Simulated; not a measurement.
# Cs2P3: one candidate of a structure search, part 2 of 2

Where does this trial cell of Cs2P3 go when cell and atoms are let free?

DFT PBE, scalar-relativistic, plane waves, PAW. The steps go on from the part before.

## Step 4: Final relaxation

The end of the coarse run is made exact in the group found at a tolerance of 0.06 Å and reduced to its primitive cell.

The input, input.yaml:

```yaml
crystal:
  lattice:
    - [6.294258327, 0.0, 0.0]
    - [-3.1471291635, 5.4509876091, 0.0]
    - [0.0, 0.0, 6.634044099]
  atoms:
    - { symbol: Cs, position: [0.3333333333, 0.6666666667, 0.5] }
    - { symbol: Cs, position: [0.6666666667, 0.3333333333, 0.5] }
    - { symbol: P, position: [0.0, 0.0, 0.6864593777] }
    - { symbol: P, position: [0.0, 0.0, 0.3135406223] }
    - { symbol: P, position: [0.0, 0.0, 0.0] }
basis:
  ecutwfc: 420
kpoints:
  mp_grid: { grid: [9, 9, 6] }
hamiltonian:
  xc: pbe
scf:
  occupations: { method: gaussian, width: 0.1 }
output:
  forces: true
  stress: true
  eigenvalues: true
relax:
  adjacent_minimum: "off"
  f_tol: 0.01
  max_steps: 80
  cell: { stress_tol: 0.05 }
```

Started as:

```
> dft run input.yaml --threads 1 --pin off --max-ram 2048MiB --backend cpu --events-out ev --progress --plain --runs-dir out
```

The log of the run:

```text
Warning: RAYON_NUM_THREADS=1 ignored (pool sized by the plan → 1); use --threads N
[... 9 set-up lines as earlier in the session ...]
Crystal: 5 atoms, lattice volume = 227.614 Å³
Basis set: ecut = 420 eV, 4487 PW (Γ), exchange–correlation on 90×90×90 points (8 copies of the dense FFT grid, shifted against one another)
Bands: 22, of which v1, the nominal top of the filled ones, is band 17 counted from 1 (16 counted from 0)
[... 1 set-up line as earlier in the session ...]
Space group: P6/mmm (ITA 191), of the structure as read, at distance tolerance 6.1e-5 Å
k-points: 48 of 486
[... 8 set-up lines as earlier in the session ...]
SCF iter   1: F=—  HF=-13608.586377 eV  |F-HF|=—  |Δ(HF+E_count)|=         —  Δρ=2.61e-3  dr2=6.19e-2  ethr=1.77e-3  ⟨swp⟩=9.6  Hψ=7215  notcnv=0
preconditioner: auto → LDOS  [metal: Δε(μ)=0.049 eV  Ē_g=9.195 eV  σ=0.100 eV  W_gap=0.27  n_scr=22 (ndim 8)  ℏωp=13.3 eV  f_vac=0.171  D(μ)=4.43/eV (n_scr^D=20)  β→1.0]
SCF iter   2: F=—  HF=-13608.582779 eV  |F-HF|=—  |Δ(HF+E_count)|=   3.60e-3  Δρ=8.76e-4  dr2=4.37e-3  ethr=1.88e-4  ⟨swp⟩=2.2  Hψ=1990  notcnv=0  defer=41
SCF iter   3: F=—  HF=-13608.582953 eV  |F-HF|=—  |Δ(HF+E_count)|=   1.74e-4  Δρ=5.22e-4  dr2=1.00e-3  ethr=1.32e-5  ⟨swp⟩=2.5  Hψ=1648  notcnv=0  defer=41
SCF iter   4: F=—  HF=-13608.582887 eV  |F-HF|=—  |Δ(HF+E_count)|=   6.63e-5  Δρ=2.98e-4  dr2=7.04e-4  ethr=3.03e-6  ⟨swp⟩=2.2  Hψ=1651  notcnv=0  defer=41
SCF iter   5: F=—  HF=-13608.582760 eV  |F-HF|=—  |Δ(HF+E_count)|=   1.26e-4  Δρ=1.33e-4  dr2=9.94e-5  ethr=2.13e-6  ⟨swp⟩=2.0  Hψ=1304  notcnv=0  defer=41
SCF iter   6: F=—  HF=-13608.582701 eV  |F-HF|=—  |Δ(HF+E_count)|=   5.92e-5  Δρ=2.62e-5  dr2=5.72e-6  ethr=3.01e-7  ⟨swp⟩=2.0  Hψ=1476  notcnv=0  defer=41
SCF iter   7: F=—  HF=-13608.582702 eV  |F-HF|=—  |Δ(HF+E_count)|=   3.70e-7  Δρ=6.38e-6  dr2=1.20e-7  ethr=1.73e-8  ⟨swp⟩=2.4  Hψ=1623  notcnv=0  defer=41
SCF iter   8: F=-13608.582702 eV  HF=-13608.582702 eV  |F-HF|=1.41e-9  |Δ(HF+E_count)|=   1.60e-8  Δρ=1.16e-6  dr2=4.23e-9  ethr=3.03e-10  ⟨swp⟩=11.8  Hψ=5917  notcnv=0
SCF 1 converged in 8 iterations: F = -13608.582702 eV  dr2 = 4.23e-9
relax step   1: F+E_penalty+E_count = -13608.58270162 eV  Δ(F+E_penalty+E_count) = +0.000e0 eV  max|allowed force component| = 4.839e-1 eV/Å  Δτ_max = 0.0000 Å  P = +0.503 GPa  Ω = 227.614 Å³  (8 SCF iters, dr2 threshold 1.00e-7 eV, accepted)
Crystal: 5 atoms, lattice volume = 229.225 Å³
Basis set: ecut = 420 eV, 4499 PW (Γ), exchange–correlation on 90×90×90 points (8 copies of the dense FFT grid, shifted against one another)
[... 2 set-up lines as earlier in the session ...]
iter 1 solved again at ethr=1.18e-5 eV; its pass at ethr=3.10e-3 eV (dr2=3.91e-3 eV) is discarded
SCF iter   1: F=—  HF=-13608.604776 eV  |F-HF|=—  |Δ(HF+E_count)|=         —  Δρ=1.36e-3  dr2=3.41e-3  ethr=1.18e-5  ⟨swp⟩=3.0  Hψ=6736  notcnv=0
preconditioner: auto → LDOS  [insulator: Δε(μ)=0.109 eV  Ē_g=9.160 eV  σ=0.100 eV  W_gap=0.56  n_scr=22 (ndim 8)  ℏωp=13.2 eV  f_vac=0.198  D(μ)=3.06/eV (n_scr^D=20)  ε∞_Penn≈3.1  β→1.0]
SCF iter   2: F=—  HF=-13608.603938 eV  |F-HF|=—  |Δ(HF+E_count)|=   8.38e-4  Δρ=2.65e-4  dr2=2.07e-4  ethr=1.03e-5  ⟨swp⟩=2.3  Hψ=1548  notcnv=0
SCF iter   3: F=—  HF=-13608.603885 eV  |F-HF|=—  |Δ(HF+E_count)|=   5.36e-5  Δρ=1.05e-4  dr2=4.43e-5  ethr=6.26e-7  ⟨swp⟩=2.9  Hψ=1940  notcnv=0
SCF iter   4: F=—  HF=-13608.603873 eV  |F-HF|=—  |Δ(HF+E_count)|=   1.16e-5  Δρ=2.08e-5  dr2=2.27e-6  ethr=1.34e-7  ⟨swp⟩=2.5  Hψ=1687  notcnv=0
SCF iter   5: F=-13608.603873 eV  HF=-13608.603873 eV  |F-HF|=8.99e-8  |Δ(HF+E_count)|=   7.50e-9  Δρ=5.99e-6  dr2=2.26e-7  ethr=1.52e-9  ⟨swp⟩=9.7  Hψ=5908  notcnv=0
SCF 2 converged in 5 iterations: F = -13608.603873 eV  dr2 = 2.26e-7
relax step   2: F+E_penalty+E_count = -13608.60387289 eV  Δ(F+E_penalty+E_count) = -2.117e-2 eV  max|allowed force component| = 4.954e-1 eV/Å  Δτ_max = 0.0099 Å  P = +0.327 GPa  Ω = 229.225 Å³  energy of the carried Pulay correction = -5.147e-5 eV  (5 SCF iters, dr2 threshold 5.00e-7 eV, accepted)
Crystal: 5 atoms, lattice volume = 237.460 Å³
Basis set: ecut = 420 eV, 4655 PW (Γ), exchange–correlation on 90×90×90 points (8 copies of the dense FFT grid, shifted against one another)
iter 1 solved again at ethr=3.78e-4 eV; its pass at ethr=3.10e-3 eV (dr2=1.25e-1 eV) is discarded
SCF iter   1: F=—  HF=-13608.604421 eV  |F-HF|=—  |Δ(HF+E_count)|=         —  Δρ=6.05e-3  dr2=1.26e-1  ethr=3.78e-4  ⟨swp⟩=1.6  Hψ=7195  notcnv=0
preconditioner: auto → Resta (q_TF=auto, 1.964 Å⁻¹)  ε∞=3.1  [insulator: Δε(μ)=0.641 eV  Ē_g=8.983 eV  σ=0.100 eV  W_gap=1.00  n_scr=22 (ndim 8)  ℏωp=13.0 eV  f_vac=0.210  D(μ)=0.00/eV (n_scr^D=0)  ε∞_Penn≈3.1]
SCF iter   2: F=—  HF=-13608.576106 eV  |F-HF|=—  |Δ(HF+E_count)|=   2.83e-2  Δρ=2.78e-3  dr2=2.42e-2  ethr=3.78e-4  ⟨swp⟩=2.1  Hψ=1407  notcnv=0
SCF iter   3: F=—  HF=-13608.570714 eV  |F-HF|=—  |Δ(HF+E_count)|=   5.39e-3  Δρ=1.28e-3  dr2=9.46e-3  ethr=7.34e-5  ⟨swp⟩=2.1  Hψ=1497  notcnv=0
SCF iter   4: F=—  HF=-13608.568750 eV  |F-HF|=—  |Δ(HF+E_count)|=   1.96e-3  Δρ=2.71e-4  dr2=5.77e-4  ethr=2.87e-5  ⟨swp⟩=2.1  Hψ=1351  notcnv=0
SCF iter   5: F=—  HF=-13608.568767 eV  |F-HF|=—  |Δ(HF+E_count)|=   1.73e-5  Δρ=8.72e-5  dr2=6.52e-5  ethr=1.75e-6  ⟨swp⟩=2.5  Hψ=1766  notcnv=0
SCF iter   6: F=—  HF=-13608.568775 eV  |F-HF|=—  |Δ(HF+E_count)|=   7.72e-6  Δρ=1.53e-5  dr2=1.13e-6  ethr=1.98e-7  ⟨swp⟩=2.0  Hψ=1599  notcnv=0
SCF iter   7: F=-13608.568778 eV  HF=-13608.568778 eV  |F-HF|=1.58e-7  |Δ(HF+E_count)|=   3.27e-6  Δρ=2.96e-6  dr2=4.22e-8  ethr=1.52e-9  ⟨swp⟩=10.8  Hψ=5966  notcnv=0
SCF 3 converged in 7 iterations: F = -13608.568778 eV  dr2 = 4.22e-8
relax step   3: F+E_penalty+E_count = -13608.56877816 eV  Δ(F+E_penalty+E_count) = +3.509e-2 eV  max|allowed force component| = 3.754e-1 eV/Å  Δτ_max = 0.1088 Å  P = -1.135 GPa  Ω = 237.460 Å³  energy of the carried Pulay correction = -3.090e-4 eV  (7 SCF iters, dr2 threshold 5.00e-7 eV, rejected (line search))
Crystal: 5 atoms, lattice volume = 231.554 Å³
Basis set: ecut = 420 eV, 4511 PW (Γ), exchange–correlation on 90×90×90 points (8 copies of the dense FFT grid, shifted against one another)
iter 1 solved again at ethr=1.11e-4 eV; its pass at ethr=3.10e-3 eV (dr2=3.65e-2 eV) is discarded
SCF iter   1: F=—  HF=-13608.656812 eV  |F-HF|=—  |Δ(HF+E_count)|=         —  Δρ=3.15e-3  dr2=3.71e-2  ethr=1.11e-4  ⟨swp⟩=2.0  Hψ=7157  notcnv=0
preconditioner: auto → Resta (q_TF=auto, 1.972 Å⁻¹)  ε∞=3.1  [insulator: Δε(μ)=0.467 eV  Ē_g=9.133 eV  σ=0.100 eV  W_gap=1.00  n_scr=22 (ndim 8)  ℏωp=13.1 eV  f_vac=0.189  D(μ)=0.01/eV (n_scr^D=0)  ε∞_Penn≈3.1]
SCF iter   2: F=—  HF=-13608.647677 eV  |F-HF|=—  |Δ(HF+E_count)|=   9.13e-3  Δρ=1.39e-3  dr2=6.45e-3  ethr=1.11e-4  ⟨swp⟩=2.2  Hψ=1523  notcnv=0
SCF iter   3: F=—  HF=-13608.646320 eV  |F-HF|=—  |Δ(HF+E_count)|=   1.36e-3  Δρ=5.65e-4  dr2=2.70e-3  ethr=1.95e-5  ⟨swp⟩=2.0  Hψ=1799  notcnv=0
SCF iter   4: F=—  HF=-13608.645928 eV  |F-HF|=—  |Δ(HF+E_count)|=   3.92e-4  Δρ=1.64e-4  dr2=2.29e-4  ethr=8.17e-6  ⟨swp⟩=2.0  Hψ=1317  notcnv=0
SCF iter   5: F=—  HF=-13608.646013 eV  |F-HF|=—  |Δ(HF+E_count)|=   8.51e-5  Δρ=5.74e-5  dr2=2.18e-5  ethr=6.93e-7  ⟨swp⟩=2.7  Hψ=1863  notcnv=0
SCF iter   6: F=—  HF=-13608.646037 eV  |F-HF|=—  |Δ(HF+E_count)|=   2.38e-5  Δρ=1.09e-5  dr2=5.08e-7  ethr=6.61e-8  ⟨swp⟩=2.0  Hψ=1609  notcnv=0
SCF iter   7: F=—  HF=-13608.645999 eV  |F-HF|=—  |Δ(HF+E_count)|=   3.76e-5  Δρ=2.77e-6  dr2=3.50e-8  ethr=1.54e-9  ⟨swp⟩=3.0  Hψ=1993  notcnv=0
SCF iter   8: F=—  HF=-13608.645999 eV  |F-HF|=—  |Δ(HF+E_count)|=   1.53e-7  Δρ=5.28e-7  dr2=1.24e-9  ethr=1.06e-10  ⟨swp⟩=2.5  Hψ=1812  notcnv=0
SCF iter   9: F=-13608.645999 eV  HF=-13608.645999 eV  |F-HF|=1.47e-10  |Δ(HF+E_count)|=   3.80e-9  Δρ=7.98e-8  dr2=2.68e-11  ethr=1.00e-12  ⟨swp⟩=7.9  Hψ=6802  notcnv=0
SCF 4 converged in 9 iterations: F = -13608.645999 eV  dr2 = 2.68e-11
relax step   4: F+E_penalty+E_count = -13608.64599950 eV  Δ(F+E_penalty+E_count) = -4.213e-2 eV  max|allowed force component| = 1.699e-1 eV/Å  Δτ_max = 0.0531 Å  P = -0.158 GPa  Ω = 231.554 Å³  energy of the carried Pulay correction = -1.253e-4 eV  (9 SCF iters, accepted)
Crystal: 5 atoms, lattice volume = 231.690 Å³
iter 1 solved again at ethr=1.86e-5 eV; its pass at ethr=3.10e-3 eV (dr2=6.14e-3 eV) is discarded
SCF iter   1: F=—  HF=-13608.653821 eV  |F-HF|=—  |Δ(HF+E_count)|=         —  Δρ=1.46e-3  dr2=7.02e-3  ethr=1.86e-5  ⟨swp⟩=2.3  Hψ=6793  notcnv=0
preconditioner: auto → Resta (q_TF=auto, 1.972 Å⁻¹)  ε∞=3.1  [insulator: Δε(μ)=0.587 eV  Ē_g=9.101 eV  σ=0.100 eV  W_gap=1.00  n_scr=22 (ndim 8)  ℏωp=13.1 eV  f_vac=0.197  D(μ)=0.00/eV (n_scr^D=0)  ε∞_Penn≈3.1]
SCF iter   2: F=—  HF=-13608.652339 eV  |F-HF|=—  |Δ(HF+E_count)|=   1.48e-3  Δρ=6.41e-4  dr2=1.08e-3  ethr=1.86e-5  ⟨swp⟩=2.0  Hψ=1331  notcnv=0
SCF iter   3: F=—  HF=-13608.652111 eV  |F-HF|=—  |Δ(HF+E_count)|=   2.28e-4  Δρ=2.96e-4  dr2=3.60e-4  ethr=3.27e-6  ⟨swp⟩=2.0  Hψ=1483  notcnv=0
SCF iter   4: F=—  HF=-13608.651992 eV  |F-HF|=—  |Δ(HF+E_count)|=   1.19e-4  Δρ=5.69e-5  dr2=1.81e-5  ethr=1.09e-6  ⟨swp⟩=2.4  Hψ=1575  notcnv=0
SCF iter   5: F=—  HF=-13608.651993 eV  |F-HF|=—  |Δ(HF+E_count)|=   1.20e-6  Δρ=1.65e-5  dr2=2.35e-6  ethr=5.49e-8  ⟨swp⟩=2.3  Hψ=1683  notcnv=0
SCF iter   6: F=-13608.651994 eV  HF=-13608.651994 eV  |F-HF|=1.06e-7  |Δ(HF+E_count)|=   1.08e-6  Δρ=3.25e-6  dr2=5.30e-8  ethr=1.52e-9  ⟨swp⟩=9.8  Hψ=5783  notcnv=0
SCF 5 converged in 6 iterations: F = -13608.651994 eV  dr2 = 5.30e-8
relax step   5: F+E_penalty+E_count = -13608.65199450 eV  Δ(F+E_penalty+E_count) = -5.995e-3 eV  max|allowed force component| = 6.140e-2 eV/Å  Δτ_max = 0.0303 Å  P = -0.206 GPa  Ω = 231.690 Å³  energy of the carried Pulay correction = -1.295e-4 eV  (6 SCF iters, dr2 threshold 5.00e-7 eV, accepted)
Crystal: 5 atoms, lattice volume = 231.019 Å³
iter 1 solved again at ethr=6.08e-7 eV; its pass at ethr=3.10e-3 eV (dr2=2.01e-4 eV) is discarded
SCF iter   1: F=—  HF=-13608.653915 eV  |F-HF|=—  |Δ(HF+E_count)|=         —  Δρ=2.36e-4  dr2=2.39e-4  ethr=6.08e-7  ⟨swp⟩=3.1  Hψ=6845  notcnv=0
preconditioner: auto → Resta (q_TF=auto, 1.973 Å⁻¹)  ε∞=3.1  [insulator: Δε(μ)=0.547 eV  Ē_g=9.119 eV  σ=0.100 eV  W_gap=1.00  n_scr=22 (ndim 8)  ℏωp=13.2 eV  f_vac=0.196  D(μ)=0.00/eV (n_scr^D=0)  ε∞_Penn≈3.1]
SCF iter   2: F=—  HF=-13608.653838 eV  |F-HF|=—  |Δ(HF+E_count)|=   7.64e-5  Δρ=1.03e-4  dr2=4.34e-5  ethr=6.08e-7  ⟨swp⟩=2.0  Hψ=1474  notcnv=0
SCF iter   3: F=—  HF=-13608.653827 eV  |F-HF|=—  |Δ(HF+E_count)|=   1.07e-5  Δρ=3.62e-5  dr2=1.35e-5  ethr=1.32e-7  ⟨swp⟩=2.0  Hψ=1763  notcnv=0
SCF iter   4: F=—  HF=-13608.653826 eV  |F-HF|=—  |Δ(HF+E_count)|=   1.69e-6  Δρ=1.43e-5  dr2=1.70e-6  ethr=4.09e-8  ⟨swp⟩=2.0  Hψ=1317  notcnv=0
SCF iter   5: F=-13608.653826 eV  HF=-13608.653826 eV  |F-HF|=1.39e-7  |Δ(HF+E_count)|=   5.62e-7  Δρ=4.54e-6  dr2=1.64e-7  ethr=1.52e-9  ⟨swp⟩=9.2  Hψ=5512  notcnv=0
SCF 6 converged in 5 iterations: F = -13608.653826 eV  dr2 = 1.64e-7
relax step   6: F+E_penalty+E_count = -13608.65382644 eV  Δ(F+E_penalty+E_count) = -1.832e-3 eV  max|allowed force component| = 1.594e-2 eV/Å  Δτ_max = 0.0025 Å  P = -0.081 GPa  Ω = 231.019 Å³  energy of the carried Pulay correction = -1.084e-4 eV  (5 SCF iters, dr2 threshold 5.00e-7 eV, accepted)
Crystal: 5 atoms, lattice volume = 230.566 Å³
iter 1 solved again at ethr=1.52e-7 eV; its pass at ethr=3.10e-3 eV (dr2=5.03e-5 eV) is discarded
SCF iter   1: F=—  HF=-13608.654126 eV  |F-HF|=—  |Δ(HF+E_count)|=         —  Δρ=1.10e-4  dr2=5.92e-5  ethr=1.52e-7  ⟨swp⟩=3.0  Hψ=6849  notcnv=0
preconditioner: auto → Resta (q_TF=auto, 1.973 Å⁻¹)  ε∞=3.1  [insulator: Δε(μ)=0.528 eV  Ē_g=9.124 eV  σ=0.100 eV  W_gap=1.00  n_scr=22 (ndim 8)  ℏωp=13.2 eV  f_vac=0.196  D(μ)=0.00/eV (n_scr^D=0)  ε∞_Penn≈3.1]
SCF iter   2: F=—  HF=-13608.654101 eV  |F-HF|=—  |Δ(HF+E_count)|=   2.52e-5  Δρ=4.91e-5  dr2=1.18e-5  ethr=1.52e-7  ⟨swp⟩=2.0  Hψ=1443  notcnv=0
SCF iter   3: F=—  HF=-13608.654099 eV  |F-HF|=—  |Δ(HF+E_count)|=   1.92e-6  Δρ=1.61e-5  dr2=2.82e-6  ethr=3.58e-8  ⟨swp⟩=2.0  Hψ=1753  notcnv=0
SCF iter   4: F=—  HF=-13608.654099 eV  |F-HF|=—  |Δ(HF+E_count)|=   4.12e-8  Δρ=8.28e-6  dr2=5.54e-7  ethr=8.55e-9  ⟨swp⟩=2.0  Hψ=1315  notcnv=0
SCF iter   5: F=-13608.654099 eV  HF=-13608.654099 eV  |F-HF|=5.18e-8  |Δ(HF+E_count)|=   2.84e-7  Δρ=2.29e-6  dr2=4.36e-8  ethr=3.66e-10  ⟨swp⟩=9.0  Hψ=5440  notcnv=0
SCF 7 converged in 5 iterations: F = -13608.654099 eV  dr2 = 4.36e-8
relax step   7: F+E_penalty+E_count = -13608.65409937 eV  Δ(F+E_penalty+E_count) = -2.729e-4 eV  max|allowed force component| = 1.644e-4 eV/Å  Δτ_max = 0.0003 Å  P = -0.006 GPa  Ω = 230.566 Å³  energy of the carried Pulay correction = -9.407e-5 eV  (5 SCF iters, dr2 threshold 1.21e-7 eV, accepted)
[... 1 set-up line as earlier in the session ...]
iter 1 solved again at ethr=3.22e-7 eV; its pass at ethr=3.10e-3 eV (dr2=1.06e-4 eV) is discarded
SCF iter   1: F=—  HF=-13608.654249 eV  |F-HF|=—  |Δ(HF+E_count)|=         —  Δρ=5.58e-6  dr2=4.56e-8  ethr=3.22e-7  ⟨swp⟩=4.6  Hψ=10930  notcnv=0
eigensolver tolerance schedule: the retry pair's looser diagonalisation over-reported the residual by 2332.92 of it (diagonalisation noise at 0.32 of the residual, at the tolerance the schedule requests for it); recorded, not acted on — ethr = c·dr2/N_el stays at c = 1.0e-1
preconditioner: auto → Resta (q_TF=auto, 1.973 Å⁻¹)  ε∞=3.1  [insulator: Δε(μ)=0.525 eV  Ē_g=9.122 eV  σ=0.100 eV  W_gap=1.00  n_scr=22 (ndim 8)  ℏωp=13.2 eV  f_vac=0.197  D(μ)=0.00/eV (n_scr^D=0)  ε∞_Penn≈3.1]
SCF iter   2: F=—  HF=-13608.654202 eV  |F-HF|=—  |Δ(HF+E_count)|=   4.63e-5  Δρ=3.04e-6  dr2=2.30e-8  ethr=1.38e-10  ⟨swp⟩=3.8  Hψ=2269  notcnv=0
SCF iter   3: F=—  HF=-13608.654203 eV  |F-HF|=—  |Δ(HF+E_count)|=   5.42e-7  Δρ=1.12e-6  dr2=8.83e-9  ethr=6.96e-11  ⟨swp⟩=2.0  Hψ=1791  notcnv=0
SCF iter   4: F=—  HF=-13608.654203 eV  |F-HF|=—  |Δ(HF+E_count)|=   1.72e-8  Δρ=6.89e-7  dr2=8.34e-10  ethr=2.68e-11  ⟨swp⟩=2.0  Hψ=1366  notcnv=0
SCF iter   5: F=—  HF=-13608.654203 eV  |F-HF|=—  |Δ(HF+E_count)|=   2.42e-8  Δρ=2.77e-7  dr2=1.08e-10  ethr=2.53e-12  ⟨swp⟩=3.3  Hψ=1984  notcnv=0
SCF iter   6: F=-13608.654203 eV  HF=-13608.654203 eV  |F-HF|=2.55e-10  |Δ(HF+E_count)|=   3.92e-9  Δρ=7.52e-8  dr2=8.75e-12  ethr=1.00e-12  ⟨swp⟩=8.5  Hψ=5098  notcnv=0
SCF 8 converged in 6 iterations: F = -13608.654203 eV  dr2 = 8.75e-12
relax step   8: F+E_penalty+E_count = -13608.65420276 eV  Δ(F+E_penalty+E_count) = -1.034e-4 eV  max|allowed force component| = 1.482e-4 eV/Å  Δτ_max = 0.0000 Å  P = -0.005 GPa  Ω = 230.566 Å³  stress off target by 1.02e-2 GPa  SCF on the basis re-selected at this cell (its energy is not comparable with the rows above)  (6 SCF iters)
basis re-selected at this cell: Δ(F+E_penalty+E_count) = -1.034e-4 eV, ΔP = +0.001 GPa vs the last step (what re-selecting the basis moved, of the pressure what is left beyond the Pulay correction that the steps carried, after the strain that the cell walked since its last selection, with what the two solves' SCF thresholds leave and, on support functions, any second-order correction that the steps lacked; it is no measure of the basis error at this ecutwfc). This SCF's stress stands 1.02e-2 GPa from its target on what of the cell is left free (relax.cell.stress_tol is 5.00e-2 GPa) and its largest allowed force component is 1.48e-4 eV/Å (relax.f_tol is 1.00e-2 eV/Å): within both
SCF converged after 6 iterations
Free energy (F): -13608.654203 eV
Harris-Foulkes:  -13608.654203 eV  (|F-HF|=2.55e-10)
Internal energy: -13608.654188 eV  (E = F + TS)
E sigma→0 (E₀):  -13608.654195 eV
Entropy (-TS):   -0.000015 eV (-0.003 meV/atom)
Fermi energy:    3.905192 eV
--- Per-component energies (eV) ---
  E_band       = -176.771034
  E_kinetic    = 491.308910
  E_local      = -1165.684776  (includes V_loc(G=0)·N_el)
  E_nonlocal   = 161.968296
  E_hartree    = 415.866608
  E_xc         = -530.910790
  E_vxc        = -432.213260  (∫ρ·V_xc dr)
  E_paw        = -11841.268884  (= ΣΔE_a)
  E_vpaw       = -63.883387  (= ΣTr[D̂ρ^β])
  E_aug_tail   = 0.000007  (compensation charges beyond the density's cutoff)
  E_ewald      = -1139.933559
  E_smearing   = -0.000015  (= −TS)
  E_closure    = 0.000000  (closes the sum)
  Σ components = -13608.654203   (vs F -13608.654203, Δ=0.00e0)
--- Forces (eV/Å), atoms counted from 1 ---
  atom   1  Cs     0.00000000     0.00000000    -0.00000000
  atom   2  Cs     0.00000000    -0.00000000     0.00000000
  atom   3  P     -0.00000000    -0.00000000    -0.00014821
  atom   4  P      0.00000000     0.00000000     0.00014821
  atom   5  P      0.00000000     0.00000000     0.00000000
  max |Σ_I F_I| component: 5.78e-19 eV/Å
--- Stress (GPa, compression-positive) ---
       -0.010228       0.000000       0.000000
        0.000000      -0.010228       0.000000
        0.000000       0.000000       0.006347
  P = ⅓ Tr σ = -0.0047 GPa (-0.047 kbar)
--- Band table (eV; the first three rows and the last of 48) ---
  k-point 0: bands = ["-19.7574", "-19.4072", "-8.6527", "-7.0569", "-7.0569", "-6.6608", "-6.1547", "-5.9183", "-5.9183", "-5.5550", "-5.3593", "0.5913", "0.5913", "3.0820", "3.1463", "3.1463", "3.5463", "3.5463", "3.6273", "4.5578", "6.4029", "6.4029"]
  k-point 1: bands = ["-19.7574", "-19.4072", "-8.5685", "-7.0568", "-7.0568", "-6.7592", "-6.2808", "-6.1556", "-5.9180", "-5.9180", "-4.3724", "0.6674", "0.6674", "1.5345", "2.4951", "2.4951", "4.2969", "4.2969", "4.6947", "5.2074", "6.2847", "6.2847"]
  k-point 2: bands = ["-19.7573", "-19.4072", "-8.3212", "-7.2821", "-7.0565", "-7.0565", "-6.5131", "-6.1576", "-5.9173", "-5.9173", "-3.1256", "-0.1418", "0.8961", "0.8961", "1.8154", "1.8154", "5.0787", "5.1891", "5.1891", "6.0662", "6.1023", "6.1023"]
  k-point 47: bands = ["-19.5864", "-19.5864", "-8.0891", "-7.9894", "-6.8006", "-6.5033", "-6.5033", "-6.3759", "-6.3759", "-5.6287", "-1.8506", "-1.5839", "1.2111", "1.2111", "1.2951", "1.2951", "5.5872", "5.5872", "5.8094", "6.0270", "6.2114", "6.2114"]
--- Relaxed structure (7 steps of the walk, 6 accepted, 1 SCFs on fresh bases) ---
  F+E_penalty+E_count = -13608.65420276 eV   max|allowed force component| = 1.482e-4 eV/Å   (the final SCF, on the basis selected at the relaxed cell)
  cell:  # Å, volume = 230.5665 Å³
    - [6.319440298624304, -1.9647383260312847e-34, 0.0]
    - [-3.159720149312152, 5.472795836307766, 1.1462826456468249e-34]
    - [0.0, 1.3950663928129026e-34, 6.666659183548866]
  atoms:
    - { symbol: Cs, position: [0.3333333333333333, 0.6666666666666667, 0.5] }
    - { symbol: Cs, position: [0.6666666666666666, 0.3333333333333333, 0.5] }
    - { symbol: P, position: [1.0186663299692842e-36, 1.5273626088373972e-36, 0.672824174606586] }
    - { symbol: P, position: [-1.1757008972020827e-35, -3.625185951095992e-36, 0.32717582539341405] }
    - { symbol: P, position: [-1.058069964609621e-35, -5.097342682505536e-36, 0.0] }
```

Run time: 72 s. Hardware: 1 thread of Intel Xeon 6975P-C (Granite Rapids), shared host; peak memory 0.59 GiB.

Relaxation path:

| step | E - E(step 1) (eV/cell) | largest force component (eV/Å) | pressure (GPa) | volume (Å³) |
| --- | --- | --- | --- | --- |
| 1 | 0.0000 | 0.4839 | 0.50 | 227.61 |
| 2 | -0.0212 | 0.4954 | 0.33 | 229.22 |
| 3 | 0.0139 | 0.3754 | -1.13 | 237.46 |
| 4 | -0.0633 | 0.1699 | -0.16 | 231.55 |
| 5 | -0.0693 | 0.0614 | -0.21 | 231.69 |
| 6 | -0.0711 | 0.0159 | -0.08 | 231.02 |
| 7 | -0.0714 | 0.0002 | -0.01 | 230.57 |
| 8 | -0.0715 | 0.0001 | 0.00 | 230.57 |

Step 1 is the start. Step 8 repeats the geometry before it on a plane-wave basis chosen anew for that cell, so its energy need not be comparable with the rows above. Step 3 was tried and not accepted.

|  | before | after | change |
| --- | --- | --- | --- |
| a (Å) | 6.294 | 6.319 | +0.4 % |
| b (Å) | 6.294 | 6.319 | +0.4 % |
| c (Å) | 6.634 | 6.667 | +0.5 % |
| volume (Å³/atom) | 45.52 | 46.11 | +1.3 % |
| shortest distance (Å) | 2.080 | 2.181 | +4.9 % |
| space group (0.01 Å) | P6/mmm | P6/mmm | same |

The run keeps the 24 symmetry operations of the start, so it could not have lowered the symmetry.

## Step 5: What came out

What follows sums up all 2 parts. Changes of volume or cell count from the first structure of part 1.

| quantity | value |
| --- | --- |
| symmetry at the end (tolerance 0.05 Å) | space group P6/mmm (No. 191) |
| conventional cell | a = 6.319 Å, b = 6.319 Å, c = 6.667 Å, α = 90.00°, β = 90.00°, γ = 120.00° |
| volume | 46.11 Å³/atom |
| energy over the elements, black P | -0.02 eV/atom |
| gap on the mesh | none (metal) |

What this shows: The space group P6/mmm (No. 191) is kept, and the volume per atom grows by 10.3 % from the first guess. The formation energy of this structure is too near zero to say whether it is bound against the elements. No finished test with a distortion of lower symmetry is shown, so the end may be a saddle point.
